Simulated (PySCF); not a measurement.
# C2H7AlO: the cost of one run

Computed with PySCF 2.14.0. Level: levels as typed in each script, gas phase, geometry from GFN2-xTB.

## 1. The starting structure

SMILES `C[Al](C)O`, 11 atoms, charge 0, spin multiplicity 1.

Bond lengths: C1–Al2 1.999 Å, C1–H5 1.093 Å, C1–H6 1.093 Å, C1–H7 1.091 Å, Al2–C3 1.999 Å, Al2–O4 1.647 Å, C3–H8 1.091 Å, C3–H9 1.093 Å, C3–H10 1.093 Å, O4–H11 0.946 Å. Angles: Al2–C1–H5 111.3°, Al2–C1–H6 111.3°, Al2–C1–H7 113.2°, H5–C1–H6 106.2°, H5–C1–H7 107.4°, H6–C1–H7 107.0°, C1–Al2–C3 124.3°, C1–Al2–O4 117.9°, C3–Al2–O4 117.8°, Al2–C3–H8 113.2°, Al2–C3–H9 111.3°, Al2–C3–H10 111.4°, H8–C3–H9 107.4°, H8–C3–H10 107.0°, H9–C3–H10 106.2°, Al2–O4–H11 179.9°.

Geometry (Å):

```
C     1.7685   -0.8798   -0.0009
Al    0.0002    0.0524    0.0048
C    -1.7672   -0.8820   -0.0009
O    -0.0017    1.6999   -0.0016
H     2.4166   -0.5078    0.7973
H     2.3072   -0.7058   -0.9364
H     1.6844   -1.9603    0.1235
H    -1.6817   -1.9624    0.1235
H    -2.4157   -0.5108    0.7973
H    -2.3061   -0.7088   -0.9364
H    -0.0021    2.6458   -0.0075
```

## 2. Density, bond paths and surface potential (B3LYP/def2-svpd)

Contents of input.py:

```python
import numpy as np
from pyscf import gto, scf, dft
from pyscf.scf import atom_ks, atom_hf
from scipy.linalg import block_diag

def solve(mol, dm0=None, hcore=None):
    mf = (dft.UKS if mol.spin else dft.RKS)(mol, xc='b3lyp')
    mf.grids.level = 3
    mf = mf.density_fit(auxbasis='def2-universal-jkfit')
    mf.conv_tol, mf.max_cycle = 1e-8, 80
    if hcore is not None:
        mf.get_hcore = lambda *args: hcore
    mf.kernel(dm0)
    if not mf.converged:
        mf = mf.newton().run(mf.mo_coeff, mf.mo_occ, max_cycle=30)
    assert mf.converged, 'SCF not converged'
    return mf

mol = gto.M(atom='''
C      1.76851    -0.87979    -0.00093
Al     0.00023     0.05245     0.00480
C     -1.76720    -0.88202    -0.00093
O     -0.00167     1.69989    -0.00157
H      2.41658    -0.50776     0.79729
H      2.30715    -0.70584    -0.93637
H      1.68437    -1.96026     0.12351
H     -1.68169    -1.96239     0.12351
H     -2.41574    -0.51082     0.79729
H     -2.30606    -0.70876    -0.93637
H     -0.00208     2.64584    -0.00746
''', basis='def2-svpd', charge=0, spin=0, verbose=4)
mf = solve(mol)
mf.analyze()
# spherically averaged free atoms, for the promolecule
atm = atom_ks.get_atm_nrks(mol, xc='b3lyp')
pro = block_diag(*[(atm[a[0]][2] * atm[a[0]][3]) @ atm[a[0]][2].T for a in mol._atom])
np.savez('result.npz', e=mf.e_tot, c=mf.mo_coeff, occ=mf.mo_occ, eps=mf.mo_energy, pro=pro, dip=mf.dip_moment(verbose=0), s2=mf.spin_square()[0])
```

The run is started by

```
> OMP_NUM_THREADS=1 python input.py
```

What time and memory should one allow on 1 thread of Arm Neoverse V1, shared host?

About 16 s, with a peak of 0.55 GiB.
